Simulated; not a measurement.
# SbPb: a single-point run

Aim: a sound single-point run of SbPb. The structure is shown as the input types it.

Method: DFT, PBE, PAW with the program's default frozen-core files, scalar-relativistic.

## (1) The starting structure

It takes space group Cmmm (No. 65, orthorhombic). Conventional cell: a = 3.402 Å, b = 4.392 Å, c = 4.468 Å, α = 90.00°, β = 90.00°, γ = 90.00°. Around Sb (site symmetry mmm) lie 4 Sb at 2.78 Å and 8 Pb at 2.81 to 3.13 Å. Pb (site symmetry mmm) has 4 Pb at 2.78 Å and 8 Sb at 2.81 to 3.13 Å as nearest neighbours.

Structure file:

```cif
data_structure
_symmetry_space_group_name_H-M 'Cmmm'
_symmetry_Int_Tables_number 65
_cell_length_a 3.4015
_cell_length_b 4.3921
_cell_length_c 4.4681
_cell_angle_alpha 90.000
_cell_angle_beta 90.000
_cell_angle_gamma 90.000
_cell_volume 66.75
loop_
_atom_site_label
_atom_site_type_symbol
_atom_site_symmetry_multiplicity
_atom_site_Wyckoff_symbol
_atom_site_fract_x
_atom_site_fract_y
_atom_site_fract_z
_atom_site_occupancy
Sb1 Sb 2 c 0.50000 0.00000 0.50000 1
Pb1 Pb 2 a 0.00000 0.00000 0.00000 1
```

## (2) The calculation

File input.yaml:

```yaml
crystal:
  lattice:
    - [1.7007642993, -2.1960505619, 0.0]
    - [1.7007642993, 2.1960505619, 0.0]
    - [0.0, 0.0, 4.4681480662]
  atoms:
    - { symbol: Sb, position: [0.5, 0.5, 0.5] }
    - { symbol: Pb, position: [0.0, 0.0, 0.0] }
kpoints:
  mp_grid: { grid: [11, 10, 8] }
  band_path:
    path:
      - [0.0, 0.0, 0.0]
      - [-0.5, 0.5, 0.0]
      - [-0.3999490092, 0.6000509908, 0.0]
      - [0.3999490092, 0.3999490092, 0.0]
      - [0.0, 0.0, 0.0]
      - [0.0, 0.0, 0.5]
      - [0.3999490092, 0.3999490092, 0.5]
      - [-0.3999490092, 0.6000509908, 0.5]
      - [-0.5, 0.5, 0.5]
    npoints: 6
scf:
  occupations: { method: fermi_dirac, width: 0.05 }
  max_iter: 75
hamiltonian:
  xc: pbe
  pseudopotentials: { kind: paw }
output:
  forces: true
  stress: true
  eigenvalues: true
  efg: { contact_densities: true }
  populations: true
```

Run with:

```bash
$ dft run input.yaml --threads 1 --pin off --max-ram 2048MiB --backend cpu --events-out ev --progress --plain --runs-dir out
```

What happens when this is run?

The run converged and reported no error, with warnings (gradients without spin orbit, symmetry narrowed by mesh). It gives a pressure of 109 GPa, which is large; a structure far from rest gives such values too, whatever the setting.

The suspect setting: kpoints.mp_grid.grid is [11, 10, 8]. The mesh doesn't respect the lattice's symmetry: fewer operations survive, and spurious anisotropy appears.

To check: set kpoints.mp_grid.grid to [11, 11, 7].

Time and hardware: of two timed runs behind this (inputs of 2 atoms), the shorter took 10 s of wall time and the longer 16 s, on one thread of Arm Neoverse V1. The hosts were shared, and the program was a development build.
